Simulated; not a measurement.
# An Al vacancy in zincblende AlP, 63 atoms, charge −3

Wanted: path and barrier of the jump (PBEsol and HSE06).

All numbers are computed with an electronic-structure code (PAW, plane waves).

## 1. Starting point

63 atoms (31 Al, 32 P); a = 10.940 Å, b = 10.940 Å, c = 10.940 Å, α = 90.00°, β = 90.00°, γ = 90.00°. All atoms were shaken off their sites by about 0.02 Å along each axis; atoms next to an added one may be pushed further to make room. Defect site 1: (0.500, 0.500, 0.500).

Steps to follow: (2) PBEsol relaxation at the single k point (¼, ¼, ¼), on 1 × NVIDIA GB200 with 8 threads of Arm Neoverse-V2; (3) HSE06 single point at the single k point (¼, ¼, ¼), on 1 × NVIDIA GB200 with 8 threads of Arm Neoverse-V2; (4) PBEsol band at the single k point (¼, ¼, ¼), on 1 × NVIDIA GB200 with 8 threads of Arm Neoverse-V2; (5) HSE06 single point at the single k point (¼, ¼, ¼), on 1 × NVIDIA GB200 with 8 threads of Arm Neoverse-V2.

## 2. Relaxing the atoms with PBEsol

in.yaml reads:

```yaml
crystal:
  lattice:
    - [10.940000, 0.000000, 0.000000]
    - [0.000000, 10.940000, 0.000000]
    - [0.000000, 0.000000, 10.940000]
  atoms:
    - { symbol: Al, position: [0.999361, 0.999796, 0.003196] }
    - { symbol: Al, position: [0.998887, 0.999416, 0.500463] }
    - { symbol: Al, position: [0.998405, 0.499655, 0.997285] }
    - { symbol: Al, position: [0.001606, 0.500146, 0.500259] }
    - { symbol: Al, position: [0.498514, 0.000964, 0.997058] }
    - { symbol: Al, position: [0.498282, 0.999109, 0.497758] }
    - { symbol: Al, position: [0.500516, 0.499177, 0.002824] }
    - { symbol: Al, position: [0.248385, 0.250335, 0.999284] }
    - { symbol: Al, position: [0.248996, 0.251260, 0.499440] }
    - { symbol: Al, position: [0.252043, 0.748620, 0.998803] }
    - { symbol: Al, position: [0.251873, 0.750958, 0.500057] }
    - { symbol: Al, position: [0.749106, 0.251464, 0.000656] }
    - { symbol: Al, position: [0.749479, 0.250260, 0.501823] }
    - { symbol: Al, position: [0.750502, 0.748924, 0.997659] }
    - { symbol: Al, position: [0.751536, 0.747880, 0.500318] }
    - { symbol: Al, position: [0.251442, 0.999052, 0.251824] }
    - { symbol: Al, position: [0.251652, 0.998347, 0.747764] }
    - { symbol: Al, position: [0.250489, 0.500479, 0.251167] }
    - { symbol: Al, position: [0.248932, 0.500641, 0.752067] }
    - { symbol: Al, position: [0.750235, 0.998130, 0.248584] }
    - { symbol: Al, position: [0.751941, 0.000376, 0.751054] }
    - { symbol: Al, position: [0.746802, 0.498577, 0.249722] }
    - { symbol: Al, position: [0.749517, 0.500206, 0.751394] }
    - { symbol: Al, position: [0.001566, 0.247713, 0.248758] }
    - { symbol: Al, position: [0.002682, 0.248254, 0.748920] }
    - { symbol: Al, position: [0.998566, 0.753550, 0.253334] }
    - { symbol: Al, position: [0.999439, 0.748774, 0.751324] }
    - { symbol: Al, position: [0.499080, 0.248210, 0.249583] }
    - { symbol: Al, position: [0.501257, 0.248505, 0.750187] }
    - { symbol: Al, position: [0.495097, 0.749104, 0.250321] }
    - { symbol: Al, position: [0.500222, 0.751062, 0.749501] }
    - { symbol: P, position: [0.127527, 0.124829, 0.124871] }
    - { symbol: P, position: [0.121978, 0.122404, 0.623896] }
    - { symbol: P, position: [0.126256, 0.623940, 0.125623] }
    - { symbol: P, position: [0.123831, 0.624249, 0.625906] }
    - { symbol: P, position: [0.625503, 0.126797, 0.126405] }
    - { symbol: P, position: [0.624444, 0.125012, 0.624466] }
    - { symbol: P, position: [0.627249, 0.621768, 0.125525] }
    - { symbol: P, position: [0.626356, 0.620729, 0.626976] }
    - { symbol: P, position: [0.376064, 0.375440, 0.123061] }
    - { symbol: P, position: [0.376050, 0.374783, 0.626095] }
    - { symbol: P, position: [0.374251, 0.876176, 0.123827] }
    - { symbol: P, position: [0.375801, 0.871984, 0.623758] }
    - { symbol: P, position: [0.876685, 0.373168, 0.122979] }
    - { symbol: P, position: [0.873071, 0.375059, 0.624299] }
    - { symbol: P, position: [0.874805, 0.872165, 0.126673] }
    - { symbol: P, position: [0.875657, 0.876655, 0.624154] }
    - { symbol: P, position: [0.374904, 0.126657, 0.374504] }
    - { symbol: P, position: [0.373309, 0.123367, 0.873972] }
    - { symbol: P, position: [0.374781, 0.622962, 0.374628] }
    - { symbol: P, position: [0.377237, 0.625220, 0.873421] }
    - { symbol: P, position: [0.875122, 0.124806, 0.374919] }
    - { symbol: P, position: [0.875399, 0.124161, 0.872975] }
    - { symbol: P, position: [0.872108, 0.626930, 0.376515] }
    - { symbol: P, position: [0.875289, 0.625009, 0.872912] }
    - { symbol: P, position: [0.125284, 0.375979, 0.377695] }
    - { symbol: P, position: [0.126880, 0.377062, 0.876947] }
    - { symbol: P, position: [0.122168, 0.875614, 0.375082] }
    - { symbol: P, position: [0.128380, 0.875211, 0.876363] }
    - { symbol: P, position: [0.623160, 0.373479, 0.373164] }
    - { symbol: P, position: [0.623526, 0.372847, 0.874570] }
    - { symbol: P, position: [0.624700, 0.873153, 0.371339] }
    - { symbol: P, position: [0.625214, 0.875831, 0.875138] }
  symmetry: { detect: false }
kpoints:
  mp_grid: { grid: [1, 1, 1], shift: [0.25, 0.25, 0.25] }
hamiltonian:
  xc: pbesol
total_charge: -3
scf:
  occupations: { method: fermi_dirac, width: 0.01 }
relax:
  f_tol: 0.03
  max_steps: 80
  escape_saddle: false
  adjacent_minimum: "off"
output:
  forces: true
  eigenvalues: true
  populations: true
  charged_corrections: { epsilon: 9.8 }
```

Command:

```console
$ dft run in.yaml --threads 8 --pin off --max-ram 118750MiB --runs-dir r --events-out ev --progress --plain --backend cuda --devices 0, --max-vram 170GiB
```

The log of this run was not kept. Its report gave:

| item | value |
| --- | --- |
| plane waves | 25677 |
| k points | 1 |
| bands | 191 |
| electrons | 256 |
| SCF iterations of the last step | 6 |
| free energy (eV) | -39958.2188 |
| E at zero smearing (eV) | -39958.2188 |
| Fermi energy (eV) | 6.001 |
| largest force (eV/Å) | 0.016 on atom 22 |
| monopole term (eV) | 1.715 |

It took 2.7 s on 1 × NVIDIA GB200 with 8 threads of Arm Neoverse-V2, shared host; peak host memory 1.7 GiB.

The walk:

| accepted step | energy change (eV) | largest force component (eV/Å) | SCF cycles |
| --- | --- | --- | --- |
| 1 | 0.000 | 1.043 | 6 |
| 2 | -1.003 | 0.304 | 6 |
| 3 | -1.084 | 0.070 | 5 |
| 4 | -1.086 | 0.016 | 6 |

Largest shifts, less the median shift:

| atom | shift (Å) | dx | dy | dz |
| --- | --- | --- | --- | --- |
| P39 | 0.266 | -0.165 | -0.109 | -0.177 |
| P60 | 0.197 | -0.066 | 0.129 | 0.133 |
| P41 | 0.187 | 0.107 | 0.116 | -0.101 |
| P50 | 0.182 | 0.121 | -0.069 | 0.116 |
| Al28 | 0.155 | 0.101 | 0.090 | 0.077 |
| Al31 | 0.150 | 0.068 | -0.103 | -0.085 |
| Al23 | 0.147 | -0.081 | 0.062 | -0.106 |
| Al9 | 0.141 | 0.089 | 0.060 | 0.091 |

The shell about the vacant site (Å):

| atom | before (Å) | after (Å) | own shift (Å) |
| --- | --- | --- | --- |
| P39 | 2.363 | 2.103 | 0.264 |
| P50 | 2.360 | 2.181 | 0.183 |
| P41 | 2.370 | 2.186 | 0.185 |
| P60 | 2.378 | 2.186 | 0.200 |
| Al31 | 3.872 | 3.742 | 0.148 |
| Al15 | 3.863 | 3.742 | 0.140 |
| Al23 | 3.875 | 3.745 | 0.145 |
| Al9 | 3.866 | 3.762 | 0.143 |

Top filled level 5.297 eV, lowest empty level 6.705 eV: 1.41 eV apart at the single k point (¼, ¼, ¼). This point lies off Γ, so the spacing can exceed the gap by much.

## 3. Single point with HSE06

in.yaml reads:

```yaml
crystal:
  lattice:
    - [10.940000, 0.000000, 0.000000]
    - [0.000000, 10.940000, 0.000000]
    - [0.000000, 0.000000, 10.940000]
  atoms:
    - { symbol: Al, position: [0.000131, 0.999677, 0.000033] }
    - { symbol: Al, position: [0.999681, 0.999277, 0.500606] }
    - { symbol: Al, position: [0.999579, 0.500222, 0.999656] }
    - { symbol: Al, position: [0.000011, 0.499520, 0.499915] }
    - { symbol: Al, position: [0.500624, 0.999288, 0.999534] }
    - { symbol: Al, position: [0.500114, 0.999530, 0.499957] }
    - { symbol: Al, position: [0.499912, 0.499542, 0.999914] }
    - { symbol: Al, position: [0.251750, 0.251427, 0.001062] }
    - { symbol: Al, position: [0.257071, 0.256740, 0.508079] }
    - { symbol: Al, position: [0.250944, 0.748614, 0.999632] }
    - { symbol: Al, position: [0.255447, 0.744125, 0.493102] }
    - { symbol: Al, position: [0.749096, 0.250711, 0.999699] }
    - { symbol: Al, position: [0.744703, 0.255034, 0.493032] }
    - { symbol: Al, position: [0.748447, 0.747985, 0.999215] }
    - { symbol: Al, position: [0.742152, 0.741472, 0.506200] }
    - { symbol: Al, position: [0.251833, 0.000757, 0.251779] }
    - { symbol: Al, position: [0.251023, 0.999238, 0.748959] }
    - { symbol: Al, position: [0.256912, 0.507812, 0.256760] }
    - { symbol: Al, position: [0.255354, 0.492690, 0.744708] }
    - { symbol: Al, position: [0.748982, 0.999197, 0.250884] }
    - { symbol: Al, position: [0.748531, 0.998912, 0.748478] }
    - { symbol: Al, position: [0.744454, 0.492783, 0.255312] }
    - { symbol: Al, position: [0.742010, 0.505832, 0.741973] }
    - { symbol: Al, position: [0.001108, 0.251244, 0.251787] }
    - { symbol: Al, position: [0.999732, 0.250473, 0.748904] }
    - { symbol: Al, position: [0.999747, 0.748719, 0.251000] }
    - { symbol: Al, position: [0.999337, 0.748039, 0.748322] }
    - { symbol: Al, position: [0.508185, 0.256420, 0.256882] }
    - { symbol: Al, position: [0.493181, 0.254866, 0.744543] }
    - { symbol: Al, position: [0.493061, 0.744360, 0.255303] }
    - { symbol: Al, position: [0.506331, 0.741631, 0.741988] }
    - { symbol: P, position: [0.125604, 0.125156, 0.125546] }
    - { symbol: P, position: [0.125543, 0.125053, 0.624274] }
    - { symbol: P, position: [0.125361, 0.624011, 0.125323] }
    - { symbol: P, position: [0.126983, 0.624299, 0.624692] }
    - { symbol: P, position: [0.624407, 0.124972, 0.125292] }
    - { symbol: P, position: [0.624835, 0.126525, 0.624689] }
    - { symbol: P, position: [0.624718, 0.624395, 0.126859] }
    - { symbol: P, position: [0.611142, 0.610741, 0.611088] }
    - { symbol: P, position: [0.376102, 0.375670, 0.128040] }
    - { symbol: P, position: [0.385736, 0.385372, 0.617182] }
    - { symbol: P, position: [0.375603, 0.875090, 0.125088] }
    - { symbol: P, position: [0.375193, 0.872767, 0.624576] }
    - { symbol: P, position: [0.875433, 0.375261, 0.125254] }
    - { symbol: P, position: [0.873256, 0.374723, 0.624598] }
    - { symbol: P, position: [0.874520, 0.874060, 0.124648] }
    - { symbol: P, position: [0.873412, 0.873008, 0.623275] }
    - { symbol: P, position: [0.376192, 0.127663, 0.376144] }
    - { symbol: P, position: [0.375586, 0.124751, 0.875345] }
    - { symbol: P, position: [0.385745, 0.616635, 0.385561] }
    - { symbol: P, position: [0.375158, 0.624263, 0.873183] }
    - { symbol: P, position: [0.875390, 0.124681, 0.375532] }
    - { symbol: P, position: [0.874559, 0.124377, 0.874512] }
    - { symbol: P, position: [0.873258, 0.624177, 0.375081] }
    - { symbol: P, position: [0.873410, 0.622877, 0.873332] }
    - { symbol: P, position: [0.128130, 0.375689, 0.375976] }
    - { symbol: P, position: [0.125062, 0.375204, 0.875401] }
    - { symbol: P, position: [0.125255, 0.875003, 0.375627] }
    - { symbol: P, position: [0.124712, 0.874096, 0.874403] }
    - { symbol: P, position: [0.617023, 0.385257, 0.385662] }
    - { symbol: P, position: [0.624632, 0.374733, 0.873161] }
    - { symbol: P, position: [0.624671, 0.872737, 0.375118] }
    - { symbol: P, position: [0.623326, 0.873007, 0.873361] }
  symmetry: { detect: false }
kpoints:
  mp_grid: { grid: [1, 1, 1], shift: [0.25, 0.25, 0.25] }
hamiltonian:
  xc: hse06
total_charge: -3
scf:
  occupations: { method: fermi_dirac, width: 0.01 }
output:
  forces: true
  eigenvalues: true
  populations: true
  charged_corrections: { epsilon: 9.8 }
  eigenstates: { kpoints: [[0.25, 0.25, 0.25]], e_range: [-6.0, 6.0], localisation: true }
```

Command:

```console
$ dft run in.yaml --threads 8 --pin off --max-ram 118750MiB --runs-dir r --events-out ev --progress --plain --backend cuda --devices 0, --max-vram 170GiB
```

The log of this run was not kept. Its report gave:

| item | value |
| --- | --- |
| plane waves | 25677 |
| k points | 1 |
| bands | 191 |
| electrons | 256 |
| SCF iterations | 18 |
| outer exchange loops | 2 |
| free energy (eV) | -40895.1331 |
| E at zero smearing (eV) | -40895.1331 |
| Fermi energy (eV) | 6.032 |
| largest force (eV/Å) | 0.300 on atom 39 |
| monopole term (eV) | 1.715 |

It took 9.7 s on 1 × NVIDIA GB200 with 8 threads of Arm Neoverse-V2, shared host; peak host memory 3.2 GiB.

Top filled level 4.943 eV, lowest empty level 7.122 eV: 2.18 eV apart at the single k point (¼, ¼, ¼). This point lies off Γ, so the spacing can exceed the gap by much.

The states next to the gap (eigenstates.tsv), from the top filled level:

| level (eV) | spin | filling | atoms sharing it | main element | its share | largest atom |
| --- | --- | --- | --- | --- | --- | --- |
| -0.29 | both | 2.00 | 5.5 | P | 0.72 | P39 (0.40) |
| 0.00 | both | 2.00 | 6.8 | P | 0.77 | P41 (0.32) |
| 0.00 | both | 2.00 | 6.8 | P | 0.77 | P60 (0.32) |
| 2.18 | both | 0.00 | 58.5 | Al | 0.59 | – |
| 2.18 | both | 0.00 | 58.5 | Al | 0.59 | – |
| 2.21 | both | 0.00 | 58.1 | Al | 0.59 | – |

The largest force by HSE06 is 0.30 eV/Å, on P39: the geometry is not this level's minimum.

[end of part 1 of 2]
